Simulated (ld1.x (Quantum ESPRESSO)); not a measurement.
# Pseudopotential generation for Sn: TM, LDA (PW92), part 2 of 2

Do these settings give a usable potential? It is generated, then checked for transferability, scattering, ghosts and hardness.

ld1.x (Quantum ESPRESSO) 7.5; LDA (PW92), scalar-relativistic. Earlier steps stand in the parts before.

## Step 3: Testing the new file in other configurations

Sn.test.in

```
 &input
   title='Sn', zed=50., rel=1, dft='PW', iswitch=2,
   config='[Kr] 4d10 5s2 5p2 5d-2'
 /
 &test
   file_pseudo='Sn.UPF', nconf=10,
   configts(1)='5s2 5p2',
   configts(2)='5s2 5p1',
   configts(3)='5s2 5p0',
   configts(4)='5s1 5p0',
   configts(5)='5s2 5p1.5',
   configts(6)='5s1 5p3',
   configts(7)='5s0 5p4',
   configts(8)='5s2 5p2.3',
   configts(9)='5s2 5p2', lsdts(9)=1,
   configts(10)='5s2 5p1', lsdts(10)=1
 /
```

Command:

```sh
$ ld1.x < Sn.test.in > Sn.test.out
```

Sn.test.out, the pseudopotential blocks:

```text
     ---------------------- Testing the pseudopotential ----------------------

     Sn
     scalar relativistic calculation

     atomic number is 50.00   valence charge is  4.00
     dft =PW   lsd =0 sic =0 latt =0  beta=0.20 tr2=1.0E-14
     mesh =1243 r(mesh) = 100.78374 xmin = -7.00 dx = 0.01250

     n l     nl             e AE (Ry)        e PS (Ry)    De AE-PS (Ry)
     1 0     5S   1( 2.00)       -0.79456       -0.79455       -0.00001
     2 1     5P   1( 2.00)       -0.28427       -0.28427        0.00000

     eps = 4.3E-16  iter =  4

     Etot =  -12343.733368 Ry,   -6171.866684 Ha, -167945.048200 eV
     Etotps =   -26.186630 Ry,     -13.093315 Ha,    -356.287252 eV

     Ekin =       2.660191 Ry,       1.330095 Ha,      36.193737 eV
     Encl =     -12.600718 Ry,      -6.300359 Ha,    -171.441498 eV
     Ehrt =       5.185227 Ry,       2.592613 Ha,      70.548601 eV
     Ecxc =     -21.787186 Ry,     -10.893593 Ha,    -296.429761 eV
     (Ecc =     -19.171275 Ry,      -9.585637 Ha,    -260.838481 eV)
     Epseu=       0.355856 Ry,       0.177928 Ha,       4.841670 eV

     ---------------------- End of pseudopotential test ----------------------

     ---------------------- Testing the pseudopotential ----------------------

     Sn
     scalar relativistic calculation

     atomic number is 50.00   valence charge is  4.00
     dft =PW   lsd =0 sic =0 latt =0  beta=0.20 tr2=1.0E-14
     mesh =1243 r(mesh) = 100.78374 xmin = -7.00 dx = 0.01250

     n l     nl             e AE (Ry)        e PS (Ry)    De AE-PS (Ry)
     1 0     5S   1( 2.00)       -1.33455       -1.33639        0.00184
     2 1     5P   1( 1.00)       -0.77314       -0.77450        0.00136

     eps = 1.2E-15  iter =  7

     Etot =  -12343.212111 Ry,   -6171.606055 Ha, -167937.956130 eV
     Etotps =   -25.664778 Ry,     -12.832389 Ha,    -349.187096 eV
     dEtot_ae =       0.521258 Ry
     dEtot_ps =       0.521852 Ry,   Delta E=      -0.000594 Ry

     Ekin =       2.369377 Ry,       1.184689 Ha,      32.237020 eV
     Encl =     -10.202030 Ry,      -5.101015 Ha,    -138.805689 eV
     Ehrt =       3.266088 Ry,       1.633044 Ha,      44.437385 eV
     Ecxc =     -21.358331 Ry,     -10.679166 Ha,    -290.594900 eV
     (Ecc =     -19.171275 Ry,      -9.585637 Ha,    -260.838481 eV)
     Epseu=       0.260118 Ry,       0.130059 Ha,       3.539087 eV

     ---------------------- End of pseudopotential test ----------------------

     ---------------------- Testing the pseudopotential ----------------------

     Sn
     scalar relativistic calculation

     atomic number is 50.00   valence charge is  4.00
     dft =PW   lsd =0 sic =0 latt =0  beta=0.20 tr2=1.0E-14
     mesh =1243 r(mesh) = 100.78374 xmin = -7.00 dx = 0.01250

     n l     nl             e AE (Ry)        e PS (Ry)    De AE-PS (Ry)
     1 0     5S   1( 2.00)       -1.94992       -1.95831        0.00839  !
     2 1     5P   1( 0.00)       -1.33233       -1.33926        0.00693  !

     eps = 1.4E-16  iter =  7

     Etot =  -12342.164169 Ry,   -6171.082085 Ha, -167923.698163 eV
     Etotps =   -24.612958 Ry,     -12.306479 Ha,    -334.876353 eV
     dEtot_ae =       1.569199 Ry
     dEtot_ps =       1.573672 Ry,   Delta E=      -0.004473 Ry

     Ekin =       1.871272 Ry,       0.935636 Ha,      25.459948 eV
     Encl =      -7.352288 Ry,      -3.676144 Ha,    -100.032980 eV
     Ehrt =       1.639842 Ry,       0.819921 Ha,      22.311185 eV
     Ecxc =     -20.842639 Ry,     -10.421320 Ha,    -283.578556 eV
     (Ecc =     -19.171275 Ry,      -9.585637 Ha,    -260.838481 eV)
     Epseu=       0.070856 Ry,       0.035428 Ha,       0.964050 eV

     ---------------------- End of pseudopotential test ----------------------

     ---------------------- Testing the pseudopotential ----------------------

     Sn
     scalar relativistic calculation

     atomic number is 50.00   valence charge is  4.00
     dft =PW   lsd =0 sic =0 latt =0  beta=0.20 tr2=1.0E-14
     mesh =1243 r(mesh) = 100.78374 xmin = -7.00 dx = 0.01250

     n l     nl             e AE (Ry)        e PS (Ry)    De AE-PS (Ry)
     1 0     5S   1( 1.00)       -2.67939       -2.71174        0.03235  !
     2 1     5P   1( 0.00)       -1.99568       -2.01935        0.02367  !

     eps = 3.1E-18  iter =  7

     Etot =  -12339.852864 Ry,   -6169.926432 Ha, -167892.251247 eV
     Etotps =   -22.282432 Ry,     -11.141216 Ha,    -303.167931 eV
     dEtot_ae =       3.880504 Ry
     dEtot_ps =       3.904198 Ry,   Delta E=      -0.023694 Ry

     Ekin =       1.086466 Ry,       0.543233 Ha,      14.782128 eV
     Encl =      -3.793072 Ry,      -1.896536 Ha,     -51.607369 eV
     Ehrt =       0.433003 Ry,       0.216501 Ha,       5.891302 eV
     Ecxc =     -20.051940 Ry,     -10.025970 Ha,    -272.820536 eV
     (Ecc =     -19.171275 Ry,      -9.585637 Ha,    -260.838481 eV)
     Epseu=       0.043110 Ry,       0.021555 Ha,       0.586544 eV

     ---------------------- End of pseudopotential test ----------------------

     ---------------------- Testing the pseudopotential ----------------------

     Sn
     scalar relativistic calculation

     atomic number is 50.00   valence charge is  4.00
     dft =PW   lsd =0 sic =0 latt =0  beta=0.20 tr2=1.0E-14
     mesh =1243 r(mesh) = 100.78374 xmin = -7.00 dx = 0.01250

     n l     nl             e AE (Ry)        e PS (Ry)    De AE-PS (Ry)
     1 0     5S   1( 2.00)       -1.05285       -1.05337        0.00052
     2 1     5P   1( 1.50)       -0.51774       -0.51811        0.00037

     eps = 7.0E-15  iter =  8

     Etot =  -12343.533949 Ry,   -6171.766974 Ha, -167942.334960 eV
     Etotps =   -25.987090 Ry,     -12.993545 Ha,    -353.572374 eV
     dEtot_ae =       0.199419 Ry
     dEtot_ps =       0.199540 Ry,   Delta E=      -0.000120 Ry

     Ekin =       2.541182 Ry,       1.270591 Ha,      34.574548 eV
     Encl =     -11.467005 Ry,      -5.733502 Ha,    -156.016551 eV
     Ehrt =       4.206641 Ry,       2.103320 Ha,      57.234264 eV
     Ecxc =     -21.586177 Ry,     -10.793088 Ha,    -293.694894 eV
     (Ecc =     -19.171275 Ry,      -9.585637 Ha,    -260.838481 eV)
     Epseu=       0.318268 Ry,       0.159134 Ha,       4.330259 eV

     ---------------------- End of pseudopotential test ----------------------

     ---------------------- Testing the pseudopotential ----------------------

     Sn
     scalar relativistic calculation

     atomic number is 50.00   valence charge is  4.00
     dft =PW   lsd =0 sic =0 latt =0  beta=0.20 tr2=1.0E-14
     mesh =1243 r(mesh) = 100.78374 xmin = -7.00 dx = 0.01250

     n l     nl             e AE (Ry)        e PS (Ry)    De AE-PS (Ry)
     1 0     5S   1( 1.00)       -0.85883       -0.86291        0.00408
     2 1     5P   1( 3.00)       -0.32914       -0.32950        0.00036

     eps = 9.9E-17  iter =  7

     Etot =  -12343.213250 Ry,   -6171.606625 Ha, -167937.971636 eV
     Etotps =   -25.664709 Ry,     -12.832354 Ha,    -349.186152 eV
     dEtot_ae =       0.520118 Ry
     dEtot_ps =       0.521921 Ry,   Delta E=      -0.001803 Ry

     Ekin =       2.622461 Ry,       1.311230 Ha,      35.680396 eV
     Encl =     -12.183189 Ry,      -6.091594 Ha,    -165.760725 eV
     Ehrt =       4.971682 Ry,       2.485841 Ha,      67.643176 eV
     Ecxc =     -21.609372 Ry,     -10.804686 Ha,    -294.010488 eV
     (Ecc =     -19.171275 Ry,      -9.585637 Ha,    -260.838481 eV)
     Epseu=       0.533710 Ry,       0.266855 Ha,       7.261490 eV

     ---------------------- End of pseudopotential test ----------------------

     ---------------------- Testing the pseudopotential ----------------------

     Sn
     scalar relativistic calculation

     atomic number is 50.00   valence charge is  4.00
     dft =PW   lsd =0 sic =0 latt =0  beta=0.20 tr2=1.0E-14
     mesh =1243 r(mesh) = 100.78374 xmin = -7.00 dx = 0.01250

     n l     nl             e AE (Ry)        e PS (Ry)    De AE-PS (Ry)
     1 0     5S   1( 0.00)       -0.91711       -0.92703        0.00992  !
     2 1     5P   1( 4.00)       -0.36979       -0.37092        0.00113

     eps = 1.4E-16  iter =  7

     Etot =  -12342.674646 Ry,   -6171.337323 Ha, -167930.643550 eV
     Etotps =   -25.119949 Ry,     -12.559975 Ha,    -341.774320 eV
     dEtot_ae =       1.058722 Ry
     dEtot_ps =       1.066681 Ry,   Delta E=      -0.007959 Ry

     Ekin =       2.567737 Ry,       1.283868 Ha,      34.935840 eV
     Encl =     -11.800895 Ry,      -5.900448 Ha,    -160.559356 eV
     Ehrt =       4.802593 Ry,       2.401296 Ha,      65.342605 eV
     Ecxc =     -21.433043 Ry,     -10.716521 Ha,    -291.611403 eV
     (Ecc =     -19.171275 Ry,      -9.585637 Ha,    -260.838481 eV)
     Epseu=       0.743659 Ry,       0.371829 Ha,      10.117995 eV

     ---------------------- End of pseudopotential test ----------------------

     ---------------------- Testing the pseudopotential ----------------------

     Sn
     scalar relativistic calculation

     atomic number is 50.00   valence charge is  4.00
     dft =PW   lsd =0 sic =0 latt =0  beta=0.20 tr2=1.0E-14
     mesh =1243 r(mesh) = 100.78374 xmin = -7.00 dx = 0.01250

     n l     nl             e AE (Ry)        e PS (Ry)    De AE-PS (Ry)
     1 0     5S   1( 2.00)       -0.65411       -0.65402       -0.00008
     2 1     5P   1( 2.30)       -0.15755       -0.15751       -0.00004

     eps = 2.8E-15  iter =  7

     Etot =  -12343.799333 Ry,   -6171.899667 Ha, -167945.945698 eV
     Etotps =   -26.252606 Ry,     -13.126303 Ha,    -357.184900 eV
     dEtot_ae =      -0.065965 Ry
     dEtot_ps =      -0.065976 Ry,   Delta E=       0.000011 Ry

     Ekin =       2.705782 Ry,       1.352891 Ha,      36.814038 eV
     Encl =     -13.204065 Ry,      -6.602033 Ha,    -179.650460 eV
     Ehrt =       5.767715 Ry,       2.883858 Ha,      78.473766 eV
     Ecxc =     -21.891479 Ry,     -10.945740 Ha,    -297.848749 eV
     (Ecc =     -19.171275 Ry,      -9.585637 Ha,    -260.838481 eV)
     Epseu=       0.369441 Ry,       0.184721 Ha,       5.026506 eV

     ---------------------- End of pseudopotential test ----------------------

     ---------------------- Testing the pseudopotential ----------------------

     Sn
     scalar relativistic calculation

     atomic number is 50.00   valence charge is  4.00
     dft =PW   lsd =1 sic =0 latt =0  beta=0.20 tr2=1.0E-14
     mesh =1243 r(mesh) = 100.78374 xmin = -7.00 dx = 0.01250

     n l     nl             e AE (Ry)        e PS (Ry)    De AE-PS (Ry)
     1 0     5S   1( 1.00)       -0.82020       -0.82010       -0.00010
     2 1     5P   1( 2.00)       -0.31145       -0.31141       -0.00003
     1 0     5S   2( 1.00)       -0.74664       -0.74719        0.00055
     2 1     5P   2( 0.00)       -0.23554       -0.23587        0.00033

     eps = 3.5E-17  iter =  6

     Etot =  -12343.770808 Ry,   -6171.885404 Ha, -167945.557595 eV
     Etotps =   -26.223908 Ry,     -13.111954 Ha,    -356.794445 eV
     dEtot_ae =      -0.037440 Ry
     dEtot_ps =      -0.037278 Ry,   Delta E=      -0.000162 Ry

     Ekin =       2.680655 Ry,       1.340327 Ha,      36.472167 eV
     Encl =     -12.637484 Ry,      -6.318742 Ha,    -171.941733 eV
     Ehrt =       5.212225 Ry,       2.606112 Ha,      70.915928 eV
     Ecxc =     -21.835587 Ry,     -10.917793 Ha,    -297.088296 eV
     (Ecc =     -19.171275 Ry,      -9.585637 Ha,    -260.838481 eV)
     Epseu=       0.356284 Ry,       0.178142 Ha,       4.847489 eV

     ---------------------- End of pseudopotential test ----------------------

     ---------------------- Testing the pseudopotential ----------------------

     Sn
     scalar relativistic calculation

     atomic number is 50.00   valence charge is  4.00
     dft =PW   lsd =1 sic =0 latt =0  beta=0.20 tr2=1.0E-14
     mesh =1243 r(mesh) = 100.78374 xmin = -7.00 dx = 0.01250

     n l     nl             e AE (Ry)        e PS (Ry)    De AE-PS (Ry)
     1 0     5S   1( 1.00)       -1.35442       -1.35613        0.00171
     2 1     5P   1( 1.00)       -0.79429       -0.79555        0.00126
     1 0     5S   2( 1.00)       -1.30870       -1.31099        0.00229
     2 1     5P   2( 0.00)       -0.74528       -0.74700        0.00172

     eps = 2.6E-15  iter =  9

     Etot =  -12343.224251 Ry,   -6171.612126 Ha, -167938.121311 eV
     Etotps =   -25.676809 Ry,     -12.838405 Ha,    -349.350787 eV
     dEtot_ae =       0.509117 Ry
     dEtot_ps =       0.509821 Ry,   Delta E=      -0.000704 Ry

     Ekin =       2.375044 Ry,       1.187522 Ha,      32.314117 eV
     Encl =     -10.208606 Ry,      -5.104303 Ha,    -138.895160 eV
     Ehrt =       3.269875 Ry,       1.634937 Ha,      44.488915 eV
     Ecxc =     -21.372575 Ry,     -10.686287 Ha,    -290.788690 eV
     (Ecc =     -19.171275 Ry,      -9.585637 Ha,    -260.838481 eV)
     Epseu=       0.259453 Ry,       0.129726 Ha,       3.530032 eV

     ---------------------- End of pseudopotential test ----------------------
```

Excitation and ionisation energies from 5s2 5p2, with the error of the potential. Spin-polarised rows fill open shells by Hund's rule and count from the unpolarised reference.

| valence configuration | charge | ΔE all-electron (eV) | error AE − PS (meV) |
| --- | --- | --- | --- |
| 5s2 5p1 | +1 | 7.092 | -8.1 |
| 5s2 5p0 | +2 | 21.350 | -61 |
| 5s1 5p0 | +3 | 52.797 | -322 |
| 5s2 5p1.5 | +0.5 | 2.713 | -1.6 |
| 5s1 5p3 | 0 | 7.077 | -25 |
| 5s0 5p4 | 0 | 14.405 | -108 |
| 5s2 5p2.3 | -0.3 | -0.897 | +0.1 |
| 5s2 5p2 (spin-polarised) | 0 | -0.509 | -2.2 |
| 5s2 5p1 (spin-polarised) | +1 | 6.927 | -9.6 |

## Step 4: Does it scatter like the atom?

Taken from the files of the generation run. The phase is arctan(r·u′/u) with u = r·R, unwrapped, with energies in Ry. A pole is an energy at which the radial function vanishes at the test radius. The pseudo phase is shifted by a multiple of π to meet the all-electron one at the reference energy. Levels narrower than the energy grid can be missing from the poles. The last column is the largest difference on the grid between −1 and +1 Ry.

| channel | radius (bohr) | reference (Ry) | poles AE | poles PS | window around the reference with phases within 0.05 rad (Ry) | largest difference near zero (rad) |
| --- | --- | --- | --- | --- | --- | --- |
| s | 2.99 | -0.79 | -0.08 | -0.09, 2.95 | below 1.1 | 0.025 |
| p | 2.99 | -0.28 | 0.95 | 0.91 | below 2.1 | 0.007 |
| d | 2.99 | 0.25 | -1.88, 2.81 | 2.15 | -1.7 to 0.7 | 0.088 |

Phases (rad) along the scan:

| E (Ry) | d AE | d PS | s AE | s PS |
| --- | --- | --- | --- | --- |
| -3.00 | 1.372 | -1.761 | 1.333 | 1.333 |
| -2.52 | 1.348 | -1.777 | 1.294 | 1.294 |
| -2.04 | 1.244 | -1.797 | 1.224 | 1.223 |
| -1.56 | -1.791 | -1.825 | 1.053 | 1.051 |
| -1.08 | -1.849 | -1.864 | 0.134 | 0.130 |
| -0.60 | -1.918 | -1.927 | -1.308 | -1.308 |
| -0.12 | -2.041 | -2.045 | -1.560 | -1.563 |
| 0.36 | -2.347 | -2.348 | -1.665 | -1.674 |
| 0.84 | -3.345 | -3.433 | -1.746 | -1.772 |
| 1.32 | -4.243 | -4.346 | -1.843 | -1.930 |
| 1.80 | -4.516 | -4.610 | -2.009 | -2.584 |
| 2.28 | -4.635 | -4.742 | -2.452 | -4.327 |
| 2.76 | -4.706 | -4.854 | -3.638 | -4.651 |
| 3.24 | -4.761 | -5.013 | -4.271 | -4.792 |
| 3.72 | -4.814 | -5.440 | -4.473 | -4.946 |
| 4.20 | -4.877 | -6.844 | -4.567 | -5.324 |
| 4.68 | -4.975 | -7.462 | -4.624 | -6.810 |

## Step 5: Plane-wave convergence, by spherical Bessel functions

This step uses the generator's waves and projectors in a separate script. Basis: spherical Bessel functions vanishing at 20 bohr, q² up to the cutoff; potential fixed at the reference.

All-electron valence levels (Ry): 5s -0.7946, 5p -0.2843. The lowest levels of each channel (Ry) by cutoff; the last column sums, over occupied levels, occupation times the distance from the level at 400 Ry. A positive value at high cutoff is not a bound level.

| cutoff (Ry) | s #1 | p #1 | d #1 | f #1 | Σ f·Δε (mRy) |
| --- | --- | --- | --- | --- | --- |
| 8 | -0.5059 | -0.2792 | 0.0487 | 0.1068 | 587.3 |
| 21 | -0.6463 | -0.2841 | 0.0484 | 0.1068 | 297.0 |
| 40 | -0.7886 | -0.2843 | 0.0484 | 0.1068 | 12.0 |
| 45 | -0.7900 | -0.2843 | 0.0484 | 0.1068 | 9.0 |
| 70 | -0.7904 | -0.2843 | 0.0484 | 0.1068 | 8.4 |
| 110 | -0.7934 | -0.2843 | 0.0484 | 0.1068 | 2.3 |
| 160 | -0.7942 | -0.2843 | 0.0484 | 0.1068 | 0.8 |
| 200 | -0.7944 | -0.2843 | 0.0484 | 0.1068 | 0.3 |
| 400 | -0.7945 | -0.2843 | 0.0484 | 0.1068 | 0.0 |

The sum stays within 10 mRy from 45 Ry and within 1 mRy from 160 Ry. The sum leaves out empty levels, which can need more. Ghost test: no level below the all-electron spectrum of its channel (s, p, d, f tested).

## Step 6: Outcome

The summary covers parts 1 to 2.

| quantity | value |
| --- | --- |
| cutoffs for 10 and 1 mRy, occupied levels | 45 Ry and 160 Ry |
| bound ghosts | none found |
| largest test error (AE − PS), unpolarised tests | -322 meV, for 5s1 5p0 |
| largest phase difference near zero energy, channels read | 0.088 rad |

**Reading.** By total energies transferability is poor: the largest error is 322 meV on 52.8 eV, for 5s1 5p0. That test lies far up in energy; among those under 40 eV, nearer to bonding, the largest error is 108 meV. The potential is of middling hardness: the looser tolerance needs 45 Ry. The tighter tolerance needs 160 Ry, and converged work needs a cutoff nearer that. The slowest occupied level is 5s: taken alone it needs 140 Ry to come within 1 mRy, against 12 Ry for 5p. The Bessel-basis test finds no level below the valence levels. Of the channels read, d scatters worst near zero energy, by up to 0.09 rad.

Time and hardware: the run behind this took 1.5 s of wall time on one thread of Arm Neoverse V2. The machine was shared with other jobs.
